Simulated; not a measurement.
# C2H6 (ethane): revPBE/def2-SVPD

Aim: the electronic atomisation energy of C2H6 (ethane) at revPBE/def2-SVPD, from 3 runs. 

Program for the calculation: unnamed code.

38 further runs of the same task are left out: 6 that didn't finish, 32 set aside as unsound or not needed.

## Step 1: The system as given

C2H6: 8 atoms, total charge 0, spin state singlet. SMILES: `CC`. The shape is that of a PBE0-D4/def2-TZVP optimisation.

Bond lengths: C1–C2 1.519 Å, C1–H3 1.093 Å, C1–H4 1.093 Å, C1–H5 1.093 Å, C2–H6 1.093 Å, C2–H7 1.093 Å, C2–H8 1.093 Å. Some angles: C1–C2–H6 111.4°, C1–C2–H7 111.4°, C1–C2–H8 111.4°, C2–C1–H3 111.4°, C2–C1–H4 111.4°, C2–C1–H5 111.4°, H6–C2–H7 107.5°, H6–C2–H8 107.5°, H7–C2–H8 107.5°, H3–C1–H4 107.5°.

## Step 2: The energy at revPBE/def2-SVPD

File job.yaml:

```yaml
crystal:
  periodic: [false, false, false]
  atoms:
    - {symbol: C, position_ang: [-0.326800, 0.132200, -0.672500]}
    - {symbol: C, position_ang: [0.326800, -0.132200, 0.672500]}
    - {symbol: H, position_ang: [0.070500, -0.529600, -1.445900]}
    - {symbol: H, position_ang: [-1.407100, -0.025700, -0.629000]}
    - {symbol: H, position_ang: [-0.158600, 1.160200, -1.002400]}
    - {symbol: H, position_ang: [-0.070400, 0.529600, 1.445900]}
    - {symbol: H, position_ang: [1.407100, 0.025600, 0.628900]}
    - {symbol: H, position_ang: [0.158500, -1.160100, 1.002500]}
basis:
  gaussian: {orbitals: def2-SVPD}
hamiltonian: {xc: {name: revPBE}}
accuracy: high
output: {orbitals: {seedname: orbitals}}
```

The run is started by

```bash
dft run job.yaml --threads 1 --pin off --max-ram 3480MiB --events-out events.jsonl --progress --plain --runs-dir runs
```

The log of the run:

```text
Warning: RAYON_NUM_THREADS=1 ignored (pool sized by the plan → 1); use --threads N
Functional definition: revPBE
  name "revPBE"
  parameter kappa = 1.245
  parameter beta = 0.06672455060314922
  exchange = pbe_x(kappa = kappa, mu = beta*pi^2/3)
  correlation = pbe_c(beta = beta)
1786 factors; integrals over basis functions are off by at most 3.2e-9 eV
mean field evaluation 1: about -2162.0406 eV, gradient 5.6e1 eV
mean field evaluation 2: about -2149.6342 eV, gradient 8.5e1 eV
mean field evaluation 4: about -2169.9892 eV, gradient 1.3e0 eV
mean field evaluation 8: about -2169.9877 eV, gradient 1.8e-3 eV
mean field evaluation 16: about -2169.9877 eV, gradient 1.9e-7 eV
mean field -2169.98770962 eV, -79.7455774579 hartree, gradient 2.0e-8 eV, S^2 0.000000; 0 other end points of the search recorded, 0 dependent functions left out
reference -2169.98771396 eV, -79.7455776175 hartree; 9, 9 occupied and 79, 79 virtual orbitals, 1786 factors
Total energy: -2169.98771396 eV, -79.7455776175 hartree
```

Run time: 6.9 s. Hardware: 1 thread of Arm Neoverse N1, shared host; peak memory 0.19 GiB.

## Step 3: The C atom at the same level

File input.yaml:

```yaml
crystal:
  periodic: [false, false, false]
  atoms:
    - {symbol: C, position_ang: [0.000000, 0.000000, 0.000000]}
basis:
  gaussian:
    orbitals: def2-SVPD
accuracy: high
magnetization:
  spin_polarized: true
  initial_magnetization: 2
hamiltonian:
  xc: {name: revPBE}
```

The run is started by

```bash
dft run input.yaml --threads 1 --pin off --max-ram 3480MiB --events-out events.jsonl --progress --plain --runs-dir runs
```

The log of the run, cut to the lines that bear on the results:

```text
Warning: RAYON_NUM_THREADS=1 ignored (pool sized by the plan → 1); use --threads N
[... 6 set-up lines as earlier in the session ...]
163 factors; integrals over basis functions are off by at most 3.2e-9 eV
mean field evaluation 1: about -1028.4881 eV, gradient 4.7e0 eV
mean field evaluation 2: about -1028.5953 eV, gradient 2.5e0 eV
mean field evaluation 4: about -1028.6435 eV, gradient 2.3e-3 eV
mean field evaluation 8: about -1028.6433 eV, gradient 9.4e-6 eV
mean field evaluation 16: about -1028.6433 eV, gradient 6.2e-5 eV
mean field -1028.64330755 eV, -37.8019443129 hartree, gradient 5.1e-8 eV, S^2 2.003159; 1 other end points of the search recorded, 0 dependent functions left out
reference -1028.64331054 eV, -37.8019444228 hartree; 4, 2 occupied and 16, 18 virtual orbitals, 163 factors
Total energy: -1028.64331054 eV, -37.8019444228 hartree
```

Wall time 0.69 s (1 thread of Arm Neoverse N1, shared host).

## Step 4: The H atom at the same level

File in.yaml:

```yaml
crystal:
  periodic: [false, false, false]
  atoms:
    - symbol: H
      position_ang: [0.000000, 0.000000, 0.000000]
basis:
  gaussian: {orbitals: def2-SVPD}
accuracy: high
magnetization: {spin_polarized: true, initial_magnetization: 1}
hamiltonian: {xc: {name: revPBE}}
```

The run is started by

```bash
dft run in.yaml --threads 1 --pin off --max-ram 3480MiB --events-out events.jsonl --progress --plain --runs-dir runs
```

The log of the run, cut to the lines that bear on the results:

```text
Warning: RAYON_NUM_THREADS=1 ignored (pool sized by the plan → 1); use --threads N
[... 6 set-up lines as earlier in the session ...]
33 factors; integrals over basis functions are off by at most 2.1e-9 eV
mean field evaluation 1: about -13.6909 eV, gradient 3.7e-1 eV
mean field evaluation 2: about -13.6926 eV, gradient 4.2e-2 eV
mean field evaluation 4: about -13.6926 eV, gradient 8.0e-5 eV
mean field evaluation 8: about -13.6926 eV, gradient 7.8e-8 eV
mean field -13.69257262 eV, -0.5031927628 hartree, gradient 7.8e-8 eV, S^2 0.750000; 0 other end points of the search recorded, 0 dependent functions left out
reference -13.69257487 eV, -0.5031928452 hartree; 1, 0 occupied and 7, 8 virtual orbitals, 33 factors
Total energy: -13.69257487 eV, -0.5031928452 hartree
```

Wall time 0.18 s (1 thread of Arm Neoverse N1, shared host).

## Step 5: Outcome

At revPBE/def2-SVPD:

| quantity | value |
| --- | --- |
| molecule: total energy | -79.74558 Eh |
| molecule: HOMO energy | -8.11 eV |
| molecule: LUMO energy | 0.24 eV |
| molecule: HOMO–LUMO gap | 8.35 eV |
| C atom: total energy | -37.80194 Eh |
| C atom: ⟨S²⟩ | 2.003 |
| H atom: total energy | -0.50319 Eh |
| H atom: ⟨S²⟩ | 0.750 |
| electronic atomisation energy | 30.546 eV |

**Reading.** Taking the molecule apart into free atoms costs 30.55 eV (704 kcal/mol), before zero-point energy and without spin-orbit coupling.
